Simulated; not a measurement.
Consider the interaction energy of a dimer with the counterpoise correction of C2H3B, SMILES B1C=C1 (unnamed code's Python interface).

`run_dimer.py`:
```python
'''Interaction energy of two C2H3B molecules, with the counterpoise correction.'''

import dft as az

FIRST = [
    ('B', (-0.8032, 0.0079, -0.1977)),
    ('C', (0.5875, -0.0913, -0.5658)),
    ('C', (0.2186, 0.0487, 0.7823)),
    ('H', (-1.92, 0.1295, -0.5049)),
    ('H', (1.3542, -0.2163, -1.3455)),
    ('H', (0.563, 0.1217, 1.8317)),
]
SECOND = [
    ('B', (0.2528, 2.5264, -2.4385)),
    ('C', (0.098, 3.5563, -3.4358)),
    ('C', (-0.9157, 3.3252, -2.4913)),
    ('H', (0.8389, 1.6122, -2.0175)),
    ('H', (0.5078, 4.117, -4.2897)),
    ('H', (-1.9131, 3.6228, -2.1149)),
]

def energy(atoms, ghosts=()):
    molecule = az.Crystal.molecule()
    for symbol, xyz in atoms:
        molecule = molecule.atom(symbol, xyz)
    calc = (
        molecule.calculation()
        .basis(gaussian='def2-SVPD')
        .functional('PBE0')
    )
    deck = calc.input()
    if ghosts:
        deck = deck.set(az.key.basis.gaussian.ghost_atoms, [{'symbol': s, 'position_ang': list(xyz)} for s, xyz in ghosts])
    return az.Session.from_dict(deck).plan().execute().report['free_energy_ev']

# ghost atoms carry the functions of the partner
both = energy(FIRST + SECOND)
alone = energy(FIRST) + energy(SECOND)
ghosted = energy(FIRST, SECOND) + energy(SECOND, FIRST)
print(f'dimer {both:.6f} eV')
print(f'interaction, uncorrected   {(both - alone):8.3f} eV')
print(f'interaction, counterpoise  {(both - ghosted):8.3f} eV')
print(f'basis-set superposition    {(alone - ghosted):8.3f} eV')
```

How large is the interaction at this pose, and how much of it is basis-set superposition?

Uncorrected it is 0.114 eV, with the counterpoise correction 0.146 eV; the difference, 0.032 eV, is the superposition error. In this basis both values are repulsive.

The output:

```console
$ python run_dimer.py
dimer -5582.557411 eV
interaction, uncorrected      0.114 eV
interaction, counterpoise     0.146 eV
basis-set superposition       0.032 eV
```

Notes:
- Total energies depend on the basis set; only differences at equal settings carry meaning.
- The dimer is a generated trial pose of unrelaxed monomers, not a minimum, so the figure is no binding energy, and the basis set is small.
- This level lacks the dispersion part of the attraction (electrostatics and induction are there), which can decide the sign where the interaction is weak.
- The whole script took 28 s on 1 thread of Arm Neoverse N1 (shared host), peak memory 0.33 GiB.
